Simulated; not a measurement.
# K2S3: the cost of one run

Method: DFT PBE, scalar-relativistic, plane waves, PAW.

2 further runs of the same task are left out: 1 that didn't finish, 1 set aside as unsound or not needed.

## 1. The starting structure

It takes space group Pm-3m (No. 221, cubic). Conventional cell: a = 5.509 Å, b = 5.509 Å, c = 5.509 Å, α = 90.00°, β = 90.00°, γ = 90.00°. Around K (site symmetry m-3m) lie 12 S at 3.90 Å. K (site symmetry m-3m) is surrounded by 6 S at 2.75 Å. Around S (site symmetry 4/mmm) lie 6 K at 2.75 to 3.90 Å.

As a file:

```cif
data_structure
_symmetry_space_group_name_H-M 'Pm-3m'
_symmetry_Int_Tables_number 221
_cell_length_a 5.5087
_cell_length_b 5.5087
_cell_length_c 5.5087
_cell_angle_alpha 90.000
_cell_angle_beta 90.000
_cell_angle_gamma 90.000
_cell_volume 167.17
loop_
_atom_site_label
_atom_site_type_symbol
_atom_site_symmetry_multiplicity
_atom_site_Wyckoff_symbol
_atom_site_fract_x
_atom_site_fract_y
_atom_site_fract_z
_atom_site_occupancy
K1 K 1 b 0.50000 0.50000 0.50000 1
K2 K 1 a 0.00000 0.00000 0.00000 1
S1 S 3 d 0.50000 0.00000 0.00000 1
```

A structure generator made this guess: random cell by space group and Wyckoff sites (Pm-3m, No. 221). Lengths come from tabulated atomic sizes and are only a guess.

## 2. A first look at the guess

Input file input.yaml:

```yaml
crystal:
  lattice:
    - [5.50870101, 0.0, 0.0]
    - [0.0, 5.50870101, 0.0]
    - [0.0, 0.0, 5.50870101]
  atoms:
    - { symbol: K, position: [0.5, 0.5, 0.5] }
    - { symbol: K, position: [0.0, 0.0, 0.0] }
    - { symbol: S, position: [0.5, 0.0, 0.0] }
    - { symbol: S, position: [0.0, 0.5, 0.0] }
    - { symbol: S, position: [0.0, 0.0, 0.5] }
basis:
  ecutwfc: 420
kpoints:
  mp_grid: { grid: [4, 4, 4] }
hamiltonian:
  xc: pbe
scf:
  occupations: { method: gaussian, width: 0.1 }
  lower_state_search: "off"
output:
  forces: true
  stress: true
  eigenvalues: true
```

On the command line:

```sh
$ dft run input.yaml --threads 1 --pin off --max-ram 2048MiB --backend cpu --events-out ev --progress --plain --runs-dir out
```

**Question.** How long does this run take on 1 thread of Arm Neoverse V1, shared host, and how much memory does it need?

About 2.9 s, with a peak of 0.35 GiB.
